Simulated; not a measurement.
# C2H6BClO2: relaxing the atoms and harmonic vibrations, part 2 of 2

The task, for C2H6BClO2: 3 runs in a chain (relaxing the atoms and harmonic vibrations).

DFT PBE+D3(BJ), Gaussian basis def2-SVP, and further levels as typed in the inputs. Earlier steps stand in the parts before.

## (4) Harmonic vibrations

It takes the final geometry of step 3.

The input, input.yaml:

```yaml
crystal:
  periodic: [false, false, false]
  atoms:
    - { symbol: C, position_ang: [-2.4444616, -0.16221077, 0.35063038] }
    - { symbol: O, position_ang: [-1.14601857, -0.67727142, 0.09727484] }
    - { symbol: B, position_ang: [0.00027561, 0.02201358, 0.00252429] }
    - { symbol: Cl, position_ang: [0.02146942, 1.81421187, 0.19977732] }
    - { symbol: O, position_ang: [1.13016482, -0.66652516, -0.24492677] }
    - { symbol: C, position_ang: [2.44089352, -0.13914747, -0.38382847] }
    - { symbol: H, position_ang: [-2.43432583, 0.92020912, 0.47442266] }
    - { symbol: H, position_ang: [-2.82996583, -0.62860125, 1.25756344] }
    - { symbol: H, position_ang: [-3.09060311, -0.42658015, -0.48682166] }
    - { symbol: H, position_ang: [3.0802994, -0.60067149, 0.36904411] }
    - { symbol: H, position_ang: [2.4576051, 0.94330771, -0.26106191] }
    - { symbol: H, position_ang: [2.81466809, -0.39873458, -1.37459724] }
basis:
  gaussian: { orbitals: def2-TZVP }
hamiltonian:
  xc: { name: B3LYP }
  dispersion: d3bj
phonons: {}
```

Launch:

```
dft run input.yaml --threads 2 --pin off --max-ram 6144MiB --backend cpu --events-out ev --progress --plain --runs-dir out
```

The program printed (excerpt; [...] marks lines left out):

```text
Warning: RAYON_NUM_THREADS=2 ignored (pool sized by the plan → 2); use --threads N
[...]
Functional definition: B3LYP
[...]
1358 factors; their error is unknown
[...]
mean field -19472.18493824 eV, -715.5895977594 hartree, gradient 5.5e-5 eV, S^2 0.000000; 0 other end points of the search recorded, 0 dependent functions left out
[...]
reference -19472.18523496 eV, -715.5896086634 hartree; 28, 28 occupied and 200, 200 virtual orbitals, 1358 factors
[...]
1358 factors; their error is unknown
mean field -19472.18474258 eV, -715.5895905689 hartree, gradient 1.6e-6 eV, S^2 0.000000; 0 other end points of the search recorded, 0 dependent functions left out
[...]
reference -19472.18503946 eV, -715.5896014791 hartree; 28, 28 occupied and 200, 200 virtual orbitals, 1358 factors
[...]
1358 factors; their error is unknown
[...]
1358 factors; their error is unknown
mean field -19472.18492390 eV, -715.5895972323 hartree, gradient 1.5e-6 eV, S^2 0.000000; 0 other end points of the search recorded, 0 dependent functions left out
[...]
reference -19472.18522061 eV, -715.5896081363 hartree; 28, 28 occupied and 200, 200 virtual orbitals, 1358 factors
[...]
1358 factors; their error is unknown
[...]
mean field -19472.18500002 eV, -715.5896000298 hartree, gradient 1.5e-6 eV, S^2 0.000000; 0 other end points of the search recorded, 0 dependent functions left out
[...]
reference -19472.18529677 eV, -715.5896109349 hartree; 28, 28 occupied and 200, 200 virtual orbitals, 1358 factors
[...]
1358 factors; their error is unknown
mean field -19472.18476151 eV, -715.5895912646 hartree, gradient 1.5e-6 eV, S^2 0.000000; 0 other end points of the search recorded, 0 dependent functions left out
[...]
reference -19472.18505819 eV, -715.5896021676 hartree; 28, 28 occupied and 200, 200 virtual orbitals, 1358 factors
[...]
1358 factors; their error is unknown
```

## (5) The output, continued: n-vib

The log, continued (excerpt; [...] marks lines left out):

```text
mean field -19472.18494770 eV, -715.5895981071 hartree, gradient 1.5e-6 eV, S^2 0.000000; 0 other end points of the search recorded, 0 dependent functions left out
[...]
reference -19472.18524442 eV, -715.5896090113 hartree; 28, 28 occupied and 200, 200 virtual orbitals, 1358 factors
[...]
1358 factors; their error is unknown
mean field -19472.18492156 eV, -715.5895971465 hartree, gradient 1.5e-6 eV, S^2 0.000000; 0 other end points of the search recorded, 0 dependent functions left out
[...]
reference -19472.18521827 eV, -715.5896080504 hartree; 28, 28 occupied and 200, 200 virtual orbitals, 1358 factors
[...]
1358 factors; their error is unknown
[...]
mean field -19472.18477778 eV, -715.5895918626 hartree, gradient 1.5e-6 eV, S^2 0.000000; 0 other end points of the search recorded, 0 dependent functions left out
[...]
1358 factors; their error is unknown
[...]
mean field -19472.18485163 eV, -715.5895945766 hartree, gradient 1.5e-6 eV, S^2 0.000000; 0 other end points of the search recorded, 0 dependent functions left out
[...]
reference -19472.18514828 eV, -715.5896054781 hartree; 28, 28 occupied and 200, 200 virtual orbitals, 1358 factors
[...]
1358 factors; their error is unknown
mean field -19472.18486365 eV, -715.5895950182 hartree, gradient 1.5e-6 eV, S^2 0.000000; 0 other end points of the search recorded, 0 dependent functions left out
[...]
reference -19472.18516029 eV, -715.5896059195 hartree; 28, 28 occupied and 200, 200 virtual orbitals, 1358 factors
[...]
1358 factors; their error is unknown
mean field -19472.18491914 eV, -715.5895970575 hartree, gradient 1.5e-6 eV, S^2 0.000000; 0 other end points of the search recorded, 0 dependent functions left out
[...]
reference -19472.18521593 eV, -715.5896079643 hartree; 28, 28 occupied and 200, 200 virtual orbitals, 1358 factors
```

## (6) The log goes on: n-vib

Output, continued (excerpt; [...] marks lines left out):

```text
[...]
1358 factors; their error is unknown
mean field -19472.18490894 eV, -715.5895966827 hartree, gradient 1.5e-6 eV, S^2 0.000000; 0 other end points of the search recorded, 0 dependent functions left out
[...]
reference -19472.18520563 eV, -715.5896075857 hartree; 28, 28 occupied and 200, 200 virtual orbitals, 1358 factors
[...]
1358 factors; their error is unknown
mean field -19472.18492681 eV, -715.5895973392 hartree, gradient 1.5e-6 eV, S^2 0.000000; 0 other end points of the search recorded, 0 dependent functions left out
[...]
reference -19472.18522355 eV, -715.5896082442 hartree; 28, 28 occupied and 200, 200 virtual orbitals, 1358 factors
[...]
1358 factors; their error is unknown
[...]
mean field -19472.18486475 eV, -715.5895950587 hartree, gradient 1.5e-6 eV, S^2 0.000000; 0 other end points of the search recorded, 0 dependent functions left out
[...]
WARN: phonons: modes at or below zero, which the zero-point energy, F, S and C_V leave out: 2, the lowest at -57.65 cm⁻¹. A minimum has none, and a first-order saddle one
[...]
Atom 4 at     1.130165    -0.666525    -0.244927 Å, force     0.000234     0.000609     0.000206 eV/Å
Atom 5 at     2.440894    -0.139147    -0.383828 Å, force    -0.000318    -0.000340    -0.000075 eV/Å
Atom 6 at    -2.434326     0.920209     0.474423 Å, force    -0.000023     0.000056     0.000049 eV/Å
Atom 7 at    -2.829966    -0.628601     1.257563 Å, force    -0.000030    -0.000019    -0.000016 eV/Å
Atom 8 at    -3.090603    -0.426580    -0.486822 Å, force    -0.000053     0.000052    -0.000024 eV/Å
Atom 9 at     3.080299    -0.600671     0.369044 Å, force     0.000024    -0.000018    -0.000024 eV/Å
Atom 10 at     2.457605     0.943308    -0.261062 Å, force     0.000036     0.000056     0.000039 eV/Å
Atom 11 at     2.814668    -0.398735    -1.374597 Å, force     0.000043     0.000051    -0.000038 eV/Å
Dipole moment:     0.000739     0.063358     0.006903 e Å
Vibrations: -57.65 -52.07 106.04 144.83 211.83 241.14 427.87 461.69 558.18 577.45 1012.44 1017.93 1177.94 1188.66 1194.43 1197.20 1312.52 1413.60 1497.61 1501.58 1502.03 1504.49 1507.75 1539.02 3039.71 3041.32 3105.96 3106.12 3119.07 3119.46 cm⁻¹, zero-point energy 2.469014 eV
```

Run time: 3.5 min. Hardware: 2 threads of INTEL XEON PLATINUM 8581C at 2.30GHz (Emerald Rapids), shared host; peak memory 0.73 GiB.

Harmonic frequencies from the force constants, with rigid motions projected out (i: imaginary):

| mode | cm⁻¹ |
| --- | --- |
| 1 | 58i |
| 2 | 52i |
| 3 | 106 |
| 4 | 145 |
| 5 | 212 |
| 6 | 242 |
| 7 | 428 |
| 8 | 462 |
| 9 | 559 |
| 10 | 573 |
| 11 | 1011 |
| 12 | 1014 |
| 13 | 1178 |
| 14 | 1189 |
| 15 | 1195 |
| 16 | 1197 |
| 17 | 1310 |
| 18 | 1409 |
| 19 | 1497 |
| 20 | 1502 |
| 21 | 1502 |
| 22 | 1505 |
| 23 | 1508 |
| 24 | 1535 |
| 25 | 3040 |
| 26 | 3042 |
| 27 | 3106 |
| 28 | 3106 |
| 29 | 3119 |
| 30 | 3120 |

## (7) Summary of results

What follows sums up all 2 parts.

```
step                                   level  energy above the lowest (eV)  charge  2S+1 typed  ⟨S²⟩  dipole (D)     time
   2     PBE+D3(BJ), Gaussian basis def2-SVP                           n/a       0           1  0.00        0.40     37 s
   3  B3LYP+D3(BJ), Gaussian basis def2-TZVP                         0.000       0           1  0.00        0.31     39 s
   4  B3LYP+D3(BJ), Gaussian basis def2-TZVP                         0.000       0           1  0.00        0.31  3.5 min
```

Energies compare only among runs of one formula, size, charge, level and basis; each such set counts from its lowest member.

```
                     quantity             value
harmonic frequencies (step 4)  -58 to 3120 cm⁻¹
   zero-point energy (step 4)          2.468 eV
```

What this shows: In step 4 2 modes are imaginary, so this is neither a minimum nor a transition state.
